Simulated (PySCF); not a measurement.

Aim: see how much the energy and properties of SnC⁺ (quartet) depend on the numerical set-up.

Computed with PySCF 2.14.0. Level: each script names its method and basis.

## Step 1: The starting structure

SnC⁺ (quartet): 2 atoms, charge 1, spin multiplicity 4.

Bond lengths: Sn1–C2 1.944 Å.

## Step 2: The base run

input.py

```python
from pyscf import gto, scf, mp

mol = gto.M(
    atom='Sn 0 0 0; C 0 0 1.944',
    basis='x2c-svpall',
    charge=1,
    spin=3,
    verbose=4,
)
mf = scf.UHF(mol)
mf = mf.sfx2c1e()
mf.kernel()
mp.MP2(mf, frozen=19).kernel()
mf.dip_moment()
print('orbital energies (hartree):', [e[max(0, n-3):n+3].round(4) for e, n in zip(mf.mo_energy, mol.nelec)])
```

Launch:

```console
OMP_NUM_THREADS=1 python input.py
```

Its log is not repeated here.

In short: E(SCF) = -6210.672480 Eh, 13 cycles, E(MP2) − E(SCF) = -0.11625 Eh, ⟨S²⟩ = 3.755.

The bond length is a typed value, not an optimised one. The dipole of an ion depends on the origin. The quartet is typed in the script; nothing here shows that it is the ground state.

## Step 3: Def2-svpd (core potential on, X2C off)

Variant 1 changes basis set: x2c-svpall → def2-svpd; core potential: off → on; spin-free X2C: on → off; frozen orbitals: 19 → 5. The core potential changes with it, and so the count of electrons: totals don't compare.

input.py

```python
from pyscf import gto, scf, mp

mol = gto.M(
    atom='Sn 0 0 0; C 0 0 1.944',
    basis='def2-svpd',
    ecp={'Sn': 'def2-svpd'},
    charge=1,
    spin=3,
    verbose=4,
)
mf = scf.UHF(mol)
mf.kernel()
mp.MP2(mf, frozen=5).kernel()
mf.dip_moment()
print('orbital energies (hartree):', [e[max(0, n-3):n+3].round(4) for e, n in zip(mf.mo_energy, mol.nelec)])
```

Launch:

```console
OMP_NUM_THREADS=1 python input.py
```

Log:

```text
PySCF version 2.14.0

[INPUT] verbose = 4
[INPUT] num. atoms = 2
[INPUT] num. electrons = 27
[INPUT] charge = 1
[INPUT] spin (= nelec alpha-beta = 2S) = 3
[INPUT] symmetry False subgroup None
[INPUT] Mole.unit = angstrom
[INPUT] Symbol           X                Y                Z      unit          X                Y                Z       unit  Magmom
[INPUT]  1 Sn     0.000000000000   0.000000000000   0.000000000000 AA    0.000000000000   0.000000000000   0.000000000000 Bohr   0.0
[INPUT]  2 C      0.000000000000   0.000000000000   1.944000000000 AA    0.000000000000   0.000000000000   3.673627586154 Bohr   0.0

nuclear repulsion = 35.9317859266667
number of shells = 20
number of NR pGTOs = 97
number of NR cGTOs = 52
basis = def2-svpd
ecp = {'Sn': 'def2-svpd'}

******** <class 'pyscf.scf.uhf.UHF'> ********
method = UHF
initial guess = minao
damping factor = 0
level_shift factor = 0
DIIS = <class 'pyscf.scf.diis.CDIIS'>
diis_start_cycle = 1
diis_space = 8
diis_damp = 0
SCF conv_tol = 1e-09
SCF conv_tol_grad = None
SCF max_cycles = 50
direct_scf = True
direct_scf_tol = 1e-13
number electrons alpha = 15  beta = 12
Set gradient conv threshold to 3.16228e-05
init E= -227.44669650267
[... the frontier-level lines of each cycle are left out ...]

cycle= 1 E= -249.786852930947  delta_E= -22.3  |g|= 1.23  |ddm|= 4.86

cycle= 2 E= -250.031428211284  delta_E= -0.245  |g|= 1.02  |ddm|= 3.79
cycle= 3 E= -250.711240954839  delta_E= -0.68  |g|= 0.153  |ddm|= 1.48
cycle= 4 E= -250.747745985156  delta_E= -0.0365  |g|= 0.0776  |ddm|= 0.316
cycle= 5 E= -250.763102145707  delta_E= -0.0154  |g|= 0.0498  |ddm|= 0.192
cycle= 6 E= -250.77560824448  delta_E= -0.0125  |g|= 0.0314  |ddm|= 0.227
cycle= 7 E= -250.780550796934  delta_E= -0.00494  |g|= 0.0179  |ddm|= 0.161
cycle= 8 E= -250.782248289558  delta_E= -0.0017  |g|= 0.0103  |ddm|= 0.194
cycle= 9 E= -250.782493124018  delta_E= -0.000245  |g|= 0.00211  |ddm|= 0.0516
cycle= 10 E= -250.782503050362  delta_E= -9.93e-06  |g|= 0.000467  |ddm|= 0.00831
cycle= 11 E= -250.782503392754  delta_E= -3.42e-07  |g|= 0.000127  |ddm|= 0.00151
cycle= 12 E= -250.782503425105  delta_E= -3.24e-08  |g|= 3.06e-05  |ddm|= 0.000474
cycle= 13 E= -250.782503427075  delta_E= -1.97e-09  |g|= 1.33e-05  |ddm|= 0.000122
cycle= 14 E= -250.78250342754  delta_E= -4.65e-10  |g|= 5.97e-06  |ddm|= 4.55e-05
Extra cycle  E= -250.782503427623  delta_E= -8.28e-11  |g|= 3.84e-06  |ddm|= 1.36e-05
converged SCF energy = -250.782503427623  <S^2> = 3.7552674  2S+1 = 4.0026328

******** <class 'pyscf.mp.ump2.UMP2'> ********
nocc = (np.int64(10), np.int64(7)), nmo = (47, 47)
frozen orbitals 5
E(UMP2) = -250.909041574939  E_corr = -0.126538147316562
E(SCS-UMP2) = -250.901067879331  E_corr = -0.118564451708582
E_corr(same-spin) = -0.0384015289284142
E_corr(oppo-spin) = -0.0881366183881479

WARN: System has nonzero charge 1; the dipole moment is origin-dependent.
Location of origin: [0. 0. 0.]

Dipole moment(X, Y, Z, Debye): -0.00000, -0.00000,  0.71014
orbital energies (hartree): [array([-0.6644, -0.6644, -0.6138, -0.2055, -0.2055, -0.0893]), array([-1.5967, -0.9158, -0.638 , -0.2371, -0.2371, -0.1589])]
```

Run time: 1.7 s. Hardware: 1 thread of Arm Neoverse N1, shared host.

This run: E(SCF) = -250.782503 Eh, 14 cycles, E(MP2) − E(SCF) = -0.12654 Eh, ⟨S²⟩ = 3.755.

## Step 4: Def2-svp (core potential on, X2C off)

Variant 2 changes basis set: x2c-svpall → def2-svp; core potential: off → on; spin-free X2C: on → off; frozen orbitals: 19 → 5. The core potential changes with it, and so the count of electrons: totals don't compare.

input.py

```python
from pyscf import gto, scf, mp

mol = gto.M(
    atom='Sn 0 0 0; C 0 0 1.944',
    basis='def2-svp',
    ecp={'Sn': 'def2-svp'},
    charge=1,
    spin=3,
    verbose=4,
)
mf = scf.UHF(mol)
mf.kernel()
mp.MP2(mf, frozen=5).kernel()
mf.dip_moment()
print('orbital energies (hartree):', [e[max(0, n-3):n+3].round(4) for e, n in zip(mf.mo_energy, mol.nelec)])
```

Launch:

```console
OMP_NUM_THREADS=1 python input.py
```

Log:

```text
[... 14 set-up lines left out, the same as in an earlier log ...]
number of shells = 16
number of NR pGTOs = 85
number of NR cGTOs = 40
basis = def2-svp
ecp = {'Sn': 'def2-svp'}
[... 17 set-up lines left out, the same as in an earlier log ...]
init E= -227.652336909079
[... the frontier-level lines of each cycle are left out ...]

cycle= 1 E= -249.815458313775  delta_E= -22.2  |g|= 1.19  |ddm|= 4.44

cycle= 2 E= -250.045207895686  delta_E= -0.23  |g|= 0.988  |ddm|= 3.08
cycle= 3 E= -250.709379351028  delta_E= -0.664  |g|= 0.148  |ddm|=  1.4
cycle= 4 E= -250.745167237496  delta_E= -0.0358  |g|= 0.0756  |ddm|= 0.295
cycle= 5 E= -250.760775748275  delta_E= -0.0156  |g|= 0.0501  |ddm|= 0.188
cycle= 6 E= -250.773630096693  delta_E= -0.0129  |g|= 0.0317  |ddm|= 0.222
cycle= 7 E= -250.778594069729  delta_E= -0.00496  |g|= 0.0177  |ddm|= 0.157
cycle= 8 E= -250.780173395415  delta_E= -0.00158  |g|= 0.0102  |ddm|= 0.186
cycle= 9 E= -250.780421579809  delta_E= -0.000248  |g|= 0.00209  |ddm|= 0.0473
cycle= 10 E= -250.780430138509  delta_E= -8.56e-06  |g|= 0.000462  |ddm|= 0.00726
cycle= 11 E= -250.780430472183  delta_E= -3.34e-07  |g|= 0.000129  |ddm|= 0.00143
cycle= 12 E= -250.780430506593  delta_E= -3.44e-08  |g|= 2.93e-05  |ddm|= 0.00049
cycle= 13 E= -250.780430508514  delta_E= -1.92e-09  |g|= 1.33e-05  |ddm|= 9.8e-05
cycle= 14 E= -250.780430509015  delta_E= -5.01e-10  |g|= 5.28e-06  |ddm|= 4.74e-05
Extra cycle  E= -250.780430509078  delta_E= -6.29e-11  |g|= 3.34e-06  |ddm|= 1.48e-05
converged SCF energy = -250.780430509078  <S^2> = 3.7545976  2S+1 = 4.0022981

******** <class 'pyscf.mp.ump2.UMP2'> ********
nocc = (np.int64(10), np.int64(7)), nmo = (35, 35)
frozen orbitals 5
E(UMP2) = -250.90060355323  E_corr = -0.120173044151906
E(SCS-UMP2) = -250.893276359083  E_corr = -0.112845850004847
E_corr(same-spin) = -0.0361866957432005
E_corr(oppo-spin) = -0.0839863484087056

WARN: System has nonzero charge 1; the dipole moment is origin-dependent.
Location of origin: [0. 0. 0.]

Dipole moment(X, Y, Z, Debye):  0.00000,  0.00000,  0.58372
orbital energies (hartree): [array([-0.6646, -0.6646, -0.6145, -0.2067, -0.2067, -0.0696]), array([-1.5972, -0.9185, -0.6393, -0.2389, -0.2389, -0.1467])]
```

Wall time 1.4 s (1 thread of Arm Neoverse N1, shared host).

Outcome: E(SCF) = -250.780431 Eh, 14 cycles, E(MP2) − E(SCF) = -0.12017 Eh, ⟨S²⟩ = 3.755.

## Step 5: Density fitting auto

Variant 3 changes density fitting: none → auto.

input.py: that of step 2 with these lines changed.

```diff
@@ -11,2 +11,3 @@
 mf = mf.sfx2c1e()
+mf = mf.density_fit()
 mf.kernel()
```

Launch:

```console
OMP_NUM_THREADS=1 python input.py
```

Log:

```text
[... 4 set-up lines left out, the same as in an earlier log ...]
[INPUT] num. electrons = 55
[... 8 set-up lines left out, the same as in an earlier log ...]
nuclear repulsion = 81.6631498333333
number of shells = 6
number of NR pGTOs = 129
number of NR cGTOs = 50
basis = x2c-svpall
ecp = {}
[... 1 set-up line left out, the same as in an earlier log ...]
******** <class 'pyscf.df.df_jk.DFsfX2C1eUHF'> ********
method = DFsfX2C1eUHF
[... 10 set-up lines left out, the same as in an earlier log ...]
direct_scf = False
number electrons alpha = 29  beta = 26
[... 1 set-up line left out, the same as in an earlier log ...]
******** <class 'pyscf.x2c.sfx2c1e.SpinFreeX2CHelper'> ********
approx = 1e
xuncontract = 1
[... 1 set-up line left out, the same as in an earlier log ...]
******** <class 'pyscf.df.df.DF'> ********
auxbasis = None
ETB for Sn: l = 0, exps = 0.129055422552 * 2^n , n = 0..24
ETB for Sn: l = 1, exps = 0.14253066892719546 * 2^n , n = 0..20
ETB for Sn: l = 2, exps = 0.157412925262 * 2^n , n = 0..18
ETB for Sn: l = 3, exps = 0.2400273539534442 * 2^n , n = 0..14
ETB for Sn: l = 4, exps = 0.366 * 2^n , n = 0..10
ETB for C: l = 0, exps = 0.2618838901 * 2^n , n = 0..13
ETB for C: l = 1, exps = 0.2828762734822089 * 2^n , n = 0..9
ETB for C: l = 2, exps = 0.30555138794 * 2^n , n = 0..7
ETB for C: l = 3, exps = 0.699201130365219 * 2^n , n = 0..3
ETB for C: l = 4, exps = 1.6 * 2^n , n = 0..0
[... 1 set-up line left out, the same as in an earlier log ...]
WARN: Even tempered Gaussians are generated as DF auxbasis for  Sn C
[... 1 set-up line left out, the same as in an earlier log ...]
init E= -6210.65921747022
[... the frontier-level lines of each cycle are left out ...]

cycle= 1 E= -6210.53910646841  delta_E= 0.12  |g|= 0.292  |ddm|= 1.27
cycle= 2 E= -6210.61923006836  delta_E= -0.0801  |g|= 0.175  |ddm|= 0.722
cycle= 3 E= -6210.64771565251  delta_E= -0.0285  |g|= 0.0586  |ddm|= 0.321
cycle= 4 E= -6210.65881357154  delta_E= -0.0111  |g|= 0.0424  |ddm|= 0.179
cycle= 5 E= -6210.66670832381  delta_E= -0.00789  |g|= 0.0294  |ddm|= 0.174
cycle= 6 E= -6210.67177753012  delta_E= -0.00507  |g|= 0.0119  |ddm|= 0.207
cycle= 7 E= -6210.67234027481  delta_E= -0.000563  |g|= 0.00287  |ddm|= 0.0683
cycle= 8 E= -6210.67236766438  delta_E= -2.74e-05  |g|= 0.00118  |ddm|= 0.0237
cycle= 9 E= -6210.67237141844  delta_E= -3.75e-06  |g|= 0.000317  |ddm|= 0.00653
cycle= 10 E= -6210.67237165579  delta_E= -2.37e-07  |g|= 0.000113  |ddm|= 0.00135
cycle= 11 E= -6210.67237168965  delta_E= -3.39e-08  |g|= 3.92e-05  |ddm|= 0.000465
cycle= 12 E= -6210.67237169495  delta_E= -5.3e-09  |g|= 1.05e-05  |ddm|= 0.000233
cycle= 13 E= -6210.6723716953  delta_E= -3.45e-10  |g|= 2.33e-06  |ddm|= 6.17e-05
Extra cycle  E= -6210.67237169531  delta_E= -1.27e-11  |g|= 1.31e-06  |ddm|= 5.87e-06
converged SCF energy = -6210.67237169531  <S^2> = 3.754625  2S+1 = 4.0023118

******** <class 'pyscf.mp.dfump2.DFUMP2'> ********
nocc = (np.int64(10), np.int64(7)), nmo = (31, 31)
frozen orbitals 19
E(DFUMP2) = -6210.78862709398  E_corr = -0.116255398667811
E(SCS-DFUMP2) = -6210.78171042564  E_corr = -0.109338730326222
E_corr(same-spin) = -0.0348089400867128
E_corr(oppo-spin) = -0.0814464585810983
Dipole moment(X, Y, Z, Debye): -0.00000,  0.00000,  0.56850
orbital energies (hartree): [array([-0.6649, -0.6649, -0.6156, -0.2075, -0.2075, -0.064 ]), array([-1.5993, -0.9212, -0.6406, -0.2401, -0.2401, -0.1491])]
```

Wall time 2.1 s (1 thread of Arm Neoverse N1, shared host).

This run: E(SCF) = -6210.672372 Eh (+0.0029 eV), 13 cycles, E(MP2) − E(SCF) = -0.11626 Eh, ⟨S²⟩ = 3.755.

## Step 6: All runs together

```csv
run,E(SCF) (hartree),from base (eV),cycles,"gap, α spin (eV)",functions,after the SCF
base,-6210.672480,0,13,11.10,50,MP2 correlation -3.163 eV
"def2-svpd (core potential on, X2C off)",-250.782503,not comparable,14,11.11,52,MP2 correlation -3.443 eV
"def2-svp (core potential on, X2C off)",-250.780431,not comparable,14,11.10,40,MP2 correlation -3.270 eV
density fitting auto,-6210.672372,+0.0029,13,11.10,50,MP2 correlation -3.163 eV
```

Wall time on 1 thread of Arm Neoverse N1, shared host, start-up included: base 2.6 s; def2-svpd (core potential on, X2C off) 1.7 s; def2-svp (core potential on, X2C off) 1.4 s; density fitting auto 2.1 s.

Total energies from different bases, Hamiltonians or methods carry different errors, so properties are taken as differences within one set-up.
